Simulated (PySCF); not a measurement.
# C₈H₁₂: a tour of settings, part 2 of 2

PySCF 2.14.0. Atoms count from 0.

**5. J couplings: PBE0/MINI**

The job: settings as JSON, then the geometry in Å.

```
{"job": {"kind": "j", "xc": "PBE0", "basis": "MINI", "scf": {"max_cycle": 95}}, "charge": 0, "multiplicity": 1}
C     -2.873267     0.392404    -0.107926
C     -1.638252     0.691015    -0.483322
C     -0.417612     0.045864    -0.003822
C     -0.231024    -0.471495     1.400313
C     -0.114829    -1.426242     0.264068
C      1.256629    -1.280797    -0.378041
C      0.943878     0.202058    -0.691329
C      1.894639     1.261544    -0.161154
H     -3.080777    -0.380475     0.613220
H     -3.727369     0.908141    -0.510636
H     -1.473186     1.467592    -1.220880
H     -1.127654    -0.529808     1.998340
H      0.649395    -0.197715     1.962594
H     -0.764296    -2.277486     0.144164
H      1.395541    -1.891132    -1.267513
H      2.094209    -1.443227     0.300689
H      0.807527     0.350495    -1.765456
H      2.070345     1.138789     0.904368
H      1.479052     2.253649    -0.325922
H      2.851905     1.197505    -0.674789
```

Method: PBE0/MINI indirect spin-spin coupling, non-relativistic, gas phase.

What it wrote:

```text
final grid: 154128 points
cycle   1  E = -309.0551050225  dE =  1.589e+00  |g| = 1.735e-01  |ddm| = 6.802e+00
cycle   2  E = -309.0624472496  dE = -7.342e-03  |g| = 1.220e-01  |ddm| = 5.627e-01
cycle   3  E = -309.0668868486  dE = -4.440e-03  |g| = 3.980e-02  |ddm| = 2.416e-01
cycle   4  E = -309.0673105870  dE = -4.237e-04  |g| = 1.748e-02  |ddm| = 8.119e-02
cycle   5  E = -309.0674101615  dE = -9.957e-05  |g| = 2.286e-03  |ddm| = 2.783e-02
cycle   6  E = -309.0674118723  dE = -1.711e-06  |g| = 4.367e-04  |ddm| = 4.608e-03
cycle   7  E = -309.0674119296  dE = -5.729e-08  |g| = 1.350e-04  |ddm| = 8.892e-04
cycle   8  E = -309.0674119357  dE = -6.114e-09  |g| = 1.389e-05  |ddm| = 2.520e-04
cycle   9  E = -309.0674119358  dE = -5.480e-11  |g| = 7.833e-06  |ddm| = 3.749e-05
converged SCF energy = -309.0674119358

Indirect spin-spin couplings (Hz)
  i      j    bonds     total        FC       PSO       DSO        SD
  0 C    1 C    1     43.643    52.740    -9.295     0.198         -
  0 C    2 C    2     -4.091    -3.825    -0.269     0.003         -
  0 C    3 C    3      2.371     2.394    -0.025     0.002         -
  0 C    4 C    3      2.781     2.793    -0.008    -0.004         -
  0 C    5 C    4     -0.205    -0.146     0.003    -0.062         -
  0 C    6 C    3      2.113     2.184    -0.012    -0.059         -
  0 C    7 C    4     -0.173    -0.115    -0.007    -0.051         -
  0 C    8 H    1     87.237    86.579    -0.264     0.921         -
  0 C    9 H    1     91.013    90.408    -0.240     0.845         -
  0 C   10 H    2     -7.216    -5.006    -1.797    -0.413         -
  0 C   11 H    4     -0.280    -0.348    -0.145     0.213         -
  0 C   13 H    4     -0.161    -0.114    -0.094     0.047         -
  0 C   15 H    5      0.203     0.469     0.021    -0.288         -
  0 C   16 H    4     -0.505    -0.264    -0.051    -0.190         -
  0 C   17 H    5     -0.156     0.039    -0.011    -0.184         -
  1 C    2 C    1     34.699    36.569    -2.197     0.327         -
  1 C    3 C    2     -1.982    -1.772    -0.214     0.004         -
  1 C    4 C    2     -3.038    -2.816    -0.219    -0.003         -
  1 C    5 C    3      1.899     1.964    -0.011    -0.055         -
  1 C    6 C    2      0.088     0.147    -0.092     0.033         -
  1 C    7 C    3      0.126     0.138    -0.000    -0.011         -
  1 C    8 H    2     -7.648    -5.426    -1.856    -0.366         -
  1 C    9 H    2     -6.178    -3.965    -1.806    -0.407         -
  1 C   10 H    1     89.185    88.099    -0.080     1.166         -
  1 C   11 H    3      1.154     1.287    -0.206     0.073         -
  1 C   12 H    3     -0.124     0.185    -0.006    -0.303         -
  1 C   13 H    3      0.703     0.854    -0.087    -0.063         -
  1 C   14 H    4     -0.267    -0.110     0.031    -0.189         -
  1 C   16 H    3      1.362     1.224    -0.049     0.187         -
  1 C   17 H    4     -0.166    -0.066     0.023    -0.124         -
  1 C   19 H    4     -0.287    -0.116     0.058    -0.229         -
  2 C    3 C    1     13.678    14.166    -0.786     0.297         -
  2 C    4 C    1      9.308     8.985     0.020     0.303         -
  2 C    5 C    2     -4.761    -4.691    -0.151     0.080         -
  2 C    6 C    1     27.941    27.560     0.054     0.327         -
  2 C    7 C    2     -1.418    -1.445    -0.010     0.037         -
  2 C    8 H    3      4.021     4.004    -0.118     0.134         -
  2 C    9 H    3      6.454     6.840    -0.047    -0.339         -
  2 C   10 H    2     -0.889    -0.666    -0.302     0.079         -
  2 C   11 H    2     -2.055    -2.036    -0.020     0.001         -
  2 C   12 H    2     -2.017    -1.997     0.042    -0.062         -
  2 C   13 H    2     -1.924    -1.845     0.108    -0.186         -
  2 C   14 H    3      1.019     1.279    -0.022    -0.238         -
  2 C   15 H    3      2.857     3.099     0.020    -0.263         -
  2 C   16 H    2     -3.647    -4.018     0.205     0.165         -
  2 C   17 H    3      1.089     0.930     0.022     0.137         -
  2 C   18 H    3      1.261     1.111     0.017     0.133         -
  2 C   19 H    3      5.562     5.773     0.093    -0.303         -
  3 C    4 C    1     12.583    13.310    -0.989     0.262         -
  3 C    5 C    2     -1.202    -1.074    -0.143     0.015         -
  3 C    6 C    2     -0.902    -0.881    -0.047     0.026         -
  3 C    7 C    3      1.170     1.233    -0.074     0.011         -
  3 C    8 H    4     -0.474    -0.628    -0.064     0.218         -
  3 C    9 H    4     -0.946    -0.708     0.031    -0.269         -
  3 C   10 H    3      0.909     1.271    -0.009    -0.353         -
  3 C   11 H    1     87.018    85.888    -0.034     1.164         -
  3 C   12 H    1     88.429    87.327    -0.115     1.217         -
  3 C   13 H    2     -1.464    -1.143    -0.074    -0.247         -
  3 C   14 H    3      3.050     3.484     0.030    -0.465         -
  3 C   15 H    3      2.107     2.081    -0.036     0.063         -
  3 C   16 H    3      2.140     2.555     0.042    -0.457         -
  3 C   17 H    4      0.182    -0.078    -0.038     0.298         -
  3 C   18 H    4     -0.190    -0.086    -0.007    -0.097         -
  3 C   19 H    4     -0.231    -0.016     0.038    -0.254         -
  4 C    5 C    1     25.188    25.047    -0.123     0.264         -
  4 C    6 C    2     -5.018    -4.929    -0.167     0.078         -
  4 C    7 C    3      2.174     2.236    -0.008    -0.055         -
  4 C    8 H    4     -0.683    -0.812    -0.049     0.178         -
  4 C    9 H    4     -1.089    -0.864     0.027    -0.253         -
  4 C   10 H    3      1.460     1.801    -0.016    -0.325         -
  4 C   11 H    2     -1.798    -1.580    -0.101    -0.116         -
  4 C   12 H    2     -2.635    -2.402    -0.069    -0.165         -
  4 C   13 H    1     97.030    95.968    -0.251     1.313         -
  4 C   14 H    2     -3.480    -3.573     0.127    -0.033         -
  4 C   15 H    2     -3.614    -3.691     0.118    -0.042         -
  4 C   16 H    3      0.551     0.819    -0.063    -0.205         -
  4 C   17 H    4     -0.347    -0.232    -0.021    -0.094         -
  4 C   18 H    4     -0.527    -0.241     0.036    -0.323         -
  4 C   19 H    4     -0.312    -0.058     0.049    -0.303         -
  5 C    6 C    1     22.609    21.945     0.399     0.265         -
  5 C    7 C    2     -1.140    -1.080    -0.066     0.007         -
  5 C   10 H    4     -0.434    -0.229     0.032    -0.237         -
  5 C   11 H    3      2.519     2.933     0.034    -0.448         -
  5 C   12 H    3      2.354     2.319    -0.096     0.131         -
  5 C   13 H    2     -1.144    -0.955     0.037    -0.226         -
  5 C   14 H    1     78.005    76.984    -0.087     1.108         -
  5 C   15 H    1     76.774    75.770    -0.156     1.160         -
  5 C   16 H    2     -3.299    -3.400     0.107    -0.006         -
  5 C   17 H    3      0.983     0.948    -0.034     0.069         -
  5 C   18 H    3      4.964     5.280     0.055    -0.371         -
  5 C   19 H    3      1.028     1.027    -0.009     0.009         -
  6 C    7 C    1     22.397    23.210    -1.053     0.240         -
  6 C    8 H    4     -0.437    -0.244     0.031    -0.224         -
  6 C    9 H    4     -0.155     0.046     0.030    -0.231         -
  6 C   10 H    3      2.182     2.018    -0.045     0.209         -
  6 C   11 H    3      1.761     2.116     0.059    -0.415         -
  6 C   12 H    3      2.046     1.975    -0.073     0.145         -
  6 C   13 H    3      2.324     2.731    -0.009    -0.397         -
  6 C   14 H    2     -2.959    -3.076     0.136    -0.019         -
  6 C   15 H    2     -2.909    -3.045     0.162    -0.026         -
  6 C   16 H    1     80.129    78.880    -0.110     1.359         -
  6 C   17 H    2     -3.786    -3.726    -0.081     0.021         -
  6 C   18 H    2     -3.514    -3.469    -0.068     0.022         -
  6 C   19 H    2     -3.465    -3.423    -0.049     0.008         -
  7 C   12 H    4      0.181    -0.013    -0.050     0.244         -
  7 C   13 H    4      0.421     0.744     0.070    -0.393         -
  7 C   14 H    3      1.006     1.261     0.025    -0.279         -
  7 C   15 H    3      1.630     1.537    -0.023     0.116         -
  7 C   16 H    2     -3.217    -3.053    -0.098    -0.066         -
  7 C   17 H    1     73.419    72.407     0.074     0.938         -
  7 C   18 H    1     71.863    70.862     0.114     0.887         -
  7 C   19 H    1     72.270    71.287     0.109     0.874         -
  8 H    9 H    2     -6.388    -4.283     0.723    -2.828         -
  8 H   10 H    3      7.995    10.906    -0.017    -2.894         -
  8 H   11 H    5      1.461    -0.353    -0.528     2.342         -
  8 H   12 H    5     -0.908    -0.197     0.125    -0.836         -
  8 H   13 H    5      0.854     0.041    -0.304     1.117         -
  8 H   14 H    6     -0.538     0.004     0.130    -0.672         -
  8 H   15 H    6     -0.830    -0.155     0.197    -0.872         -
  8 H   16 H    5     -0.708     0.060     0.158    -0.927         -
  8 H   17 H    6     -0.484    -0.011     0.120    -0.593         -
  8 H   18 H    6     -0.553    -0.010     0.119    -0.662         -
  8 H   19 H    6     -0.742    -0.001     0.201    -0.942         -
  9 H   10 H    3      5.179     6.022    -0.438    -0.404         -
  9 H   11 H    5     -0.579     0.079     0.075    -0.732         -
  9 H   12 H    5     -1.205    -0.169     0.213    -1.250         -
  9 H   13 H    5     -0.554     0.110     0.086    -0.751         -
  9 H   14 H    6     -0.621     0.051     0.146    -0.818         -
  9 H   15 H    6     -1.044    -0.170     0.223    -1.097         -
  9 H   16 H    5     -0.477     0.070     0.079    -0.626         -
  9 H   17 H    6     -0.638    -0.010     0.135    -0.763         -
  9 H   18 H    6     -0.342     0.002     0.053    -0.398         -
  9 H   19 H    6     -0.619     0.050     0.163    -0.832         -
 10 H   11 H    4     -1.253    -0.085     0.218    -1.385         -
 10 H   12 H    4     -1.056    -0.012     0.251    -1.295         -
 10 H   13 H    4     -1.286    -0.216     0.217    -1.287         -
 10 H   14 H    5     -0.513     0.041     0.160    -0.713         -
 10 H   15 H    5     -0.836     0.156     0.314    -1.305         -
 10 H   16 H    4      0.885    -0.283    -0.372     1.540         -
 10 H   17 H    5     -0.443     0.029     0.121    -0.593         -
 10 H   18 H    5      0.871     0.024    -0.252     1.099         -
 10 H   19 H    5     -0.316     0.132     0.138    -0.586         -
 11 H   12 H    2     -7.795    -6.318     0.527    -2.004         -
 11 H   13 H    3      2.135     2.409    -0.103    -0.171         -
 11 H   14 H    4     -0.922     0.503     0.395    -1.820         -
 11 H   15 H    4     -1.208    -0.090     0.250    -1.367         -
 11 H   16 H    4     -1.135     0.286     0.425    -1.846         -
 11 H   17 H    5     -0.509    -0.045     0.088    -0.552         -
 11 H   18 H    5     -0.604     0.095     0.157    -0.856         -
 11 H   19 H    5     -1.041     0.041     0.294    -1.376         -
 12 H   13 H    3     -0.610     1.219     0.385    -2.214         -
 12 H   14 H    4     -1.583    -0.290     0.309    -1.603         -
 12 H   15 H    4      0.918    -0.174    -0.422     1.513         -
 12 H   16 H    4     -1.667    -0.326     0.371    -1.712         -
 12 H   17 H    5      1.646    -0.744    -0.634     3.024         -
 12 H   19 H    5     -0.290     0.119     0.101    -0.511         -
 13 H   14 H    3      1.684     1.918    -0.038    -0.196         -
 13 H   15 H    3     -0.544     0.754     0.302    -1.600         -
 13 H   16 H    4     -1.098    -0.099     0.197    -1.196         -
 13 H   17 H    5     -0.944     0.090     0.289    -1.323         -
 13 H   18 H    5     -1.016     0.103     0.336    -1.455         -
 13 H   19 H    5     -0.973     0.091     0.313    -1.376         -
 14 H   15 H    2     -9.177    -7.989     0.485    -1.673         -
 14 H   16 H    3      4.607     4.157    -0.237     0.688         -
 14 H   17 H    4     -1.254    -0.185     0.281    -1.349         -
 14 H   18 H    4     -1.147     0.010     0.344    -1.502         -
 14 H   19 H    4     -0.434    -0.099     0.043    -0.378         -
 15 H   16 H    3      1.195     2.730     0.418    -1.954         -
 15 H   17 H    4      0.740    -0.182    -0.340     1.262         -
 15 H   18 H    4     -1.422    -0.337     0.297    -1.383         -
 15 H   19 H    4      0.154    -0.162    -0.154     0.471         -
 16 H   17 H    3      5.429     7.365     0.488    -2.424         -
 16 H   18 H    3      1.142     1.241    -0.022    -0.077         -
 16 H   19 H    3      1.415     1.514    -0.031    -0.068         -
 17 H   18 H    2     -9.219    -7.952     0.574    -1.841         -
 17 H   19 H    2     -9.113    -7.809     0.596    -1.900         -
 18 H   19 H    2     -9.359    -7.949     0.634    -2.044         -
```

Run time: 29 s. Hardware: 1 thread, shared host.

A normal end doesn't make this result sound: the basis MINI is minimal. Its HOMO lies at -9.02 eV, against -6.52 eV in step 2 (PBE0/pcSseg-1), a different level, so the two don't compare directly.

**6. NMR shieldings: BHandHLYP/pcSseg-1**

The job, as its differences from that of step 5:

```diff
@@ -1,2 +1,2 @@
-{"job": {"kind": "j", "xc": "PBE0", "basis": "MINI", "scf": {"max_cycle": 95}}, "charge": 0, "multiplicity": 1}
+{"job": {"kind": "nmr", "xc": "BHandHLYP", "basis": "pcSseg-1", "pop": true, "scf": {"level_shift": 0.9, "max_cycle": 93}}, "charge": 0, "multiplicity": 3}
 C     -2.873267     0.392404    -0.107926
```

With the program's defaults for keys left out, this is: BHandHLYP/pcSseg-1.

What it wrote:

```text
NotImplementedError: this response code serves closed shells only; the SCF ended at -311.60159063 Eh with <S^2> = 2.0115
```

Wall time 4.9 min (1 thread, shared host).

Diagnosis: The input makes an open shell, and this response code serves closed shells alone. Cure: restore the closed-shell charge and spin, or use an unrestricted response code.

**7. Results**

This closing draws on all 2 parts.

```
                                                              quantity                                                           value
                                ¹³C shifts against TMS (PBE0/pcSseg-1)            150.2, 113.2, 35.6, 30.7, 30.3, 27.7, 24.5, 17.1 ppm
¹H shifts against TMS (PBE0/pcSseg-1, means over atoms taken as alike)  6.64, 5.11, 4.79, 2.25, 2.23, 1.76, 0.99, 0.88, 0.88, 0.83 ppm
                                       lowest singlet (PBE0/def2-SVPD)                                     5.93 eV (209 nm), f = 0.290
                                                        lowest triplet                                                         3.91 eV
                                         property runs in this session                 5, of which 1 failed and 1 gave unsound results
```

What this shows: Single values in the summary come from the first run of each kind that ended normally (PBE0/pcSseg-1; PBE0/def2-SVPD), which need not be the best level. C1 (alkene CH) lies farthest downfield among carbon, at 150.2 ppm; the olefinic region. The most deshielded hydrogen is H10 (hydrogen on an alkene CH), at 6.64 ppm: attached to an sp2 carbon and in the plane of the double bond. At PBE0/pcSseg-1: Shielding is most anisotropic at C1 (span 230 ppm, paramagnetic term -214 ppm). The lowest singlet, at 5.93 eV, is HOMO→LUMO 0.95 and is bright. The lowest triplet lies 2.02 eV below the lowest singlet (triplets in Tamm-Dancoff, singlets in full TDDFT).
